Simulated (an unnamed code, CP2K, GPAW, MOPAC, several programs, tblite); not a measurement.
What each method gives for MgGeAs2 (ordering on wurtzite)

An ordered 4-atom cell of MgGeAs2 on the wurtzite lattice (P3m1), relaxed with r2SCAN in the unnamed code, was computed with several methods. Space group P3m1 (No. 156), trigonal; conventional cell a = 4.127 Å, c = 6.842 Å, 25.23 Å³ an atom. Mg is surrounded by 4 As at 2.50–2.73 Å; Ge is surrounded by 4 As at 2.34–2.59 Å; As is surrounded by 3 Ge at 2.59 Å and 1 Mg at 2.73 Å; As is surrounded by 1 Ge at 2.34 Å and 3 Mg at 2.50 Å. No spin polarisation and no zero-point or thermal motion; the cell was built from a prototype and may be hypothetical.

```cif
data_structure
_symmetry_space_group_name_H-M 'P3m1'
_symmetry_Int_Tables_number 156
_cell_length_a 4.1272
_cell_length_b 4.1272
_cell_length_c 6.8423
_cell_angle_alpha 90.000
_cell_angle_beta 90.000
_cell_angle_gamma 120.000
_cell_volume 100.94
loop_
_atom_site_label
_atom_site_type_symbol
_atom_site_symmetry_multiplicity
_atom_site_Wyckoff_symbol
_atom_site_fract_x
_atom_site_fract_y
_atom_site_fract_z
_atom_site_occupancy
Mg1 Mg 1 b 0.33333 0.66667 0.97888 1
Ge1 Ge 1 c 0.66667 0.33333 0.52591 1
As1 As 1 b 0.33333 0.66667 0.37719 1
As2 As 1 c 0.66667 0.33333 0.86802 1
```

Gaps and times are for a single point on this cell; volume and bulk modulus come from each method's own relaxation or energy curve at fixed shape, which is too stiff where a cell has free coordinates or axes. Times are rough, from shared hosts (Arm Neoverse V1), and each method has its own mesh and cell size. A double dagger marks a value from a curve with shape and coordinates held. PM7 (MOPAC) and PM6 (MOPAC): levels, charges or heat of formation failed a check of plausibility, so no values are given. PM6 (MOPAC), PM7 (MOPAC), GFN1-xTB (tblite), GFN2-xTB (tblite) treat a cluster of cells at its zone centre, which samples few k points: where these miss a band edge, the gap comes out too large for that reason alone. Gaps from k meshes are read at a limited set of points (mesh, symmetry points, PBE's band edges), so each method's own least gap may be somewhat smaller. xTB and the PM methods were fitted mostly to molecules, and can miss a solid's gap by electronvolts. Minimal bases can be far off for gaps. d marks a direct gap, i an indirect one (no mark: not told apart), a dash a value that wasn't computed or didn't pass its checks.

```csv
method,kind,gap (eV),own volume (Å³/atom),bulk modulus (GPa),atoms computed,processor time
light PBE (260 eV and a coarse mesh),light plane-wave,overlap 0.18,–,–,4,3.4 s
GFN1-xTB (tblite),tight binding,0,24.09‡,58‡,72,–
PBE/SZV (CP2K),small basis,overlap 0.13,–,–,4,–
GFN2-xTB (tblite),tight binding,0,25.99‡,29‡,72,–
PBE/DZVP (CP2K),small basis,overlap 0.20,–,–,4,–
PBE,semilocal,overlap 0.19,26.11,49‡,4,23 s
PM7 (MOPAC),semi-empirical,–,–,–,72,–
PBE/single zeta (GPAW),small basis,overlap 0.21,–,–,4,–
PM6 (MOPAC),semi-empirical,–,–,–,72,–
r2SCAN,semilocal,overlap 0.19,25.23,56‡,4,73 s
```

Volumes against r2SCAN's: PBE +3.5 %.

With PBE and r2SCAN the bands overlap or touch, or nearly. Semilocal functionals can close a real gap, so this doesn't show a metal; small gaps of other methods may in turn close between the points read or with spin-orbit coupling, and the solid may be a semimetal.

The runs are scalar-relativistic, without spin-orbit coupling.
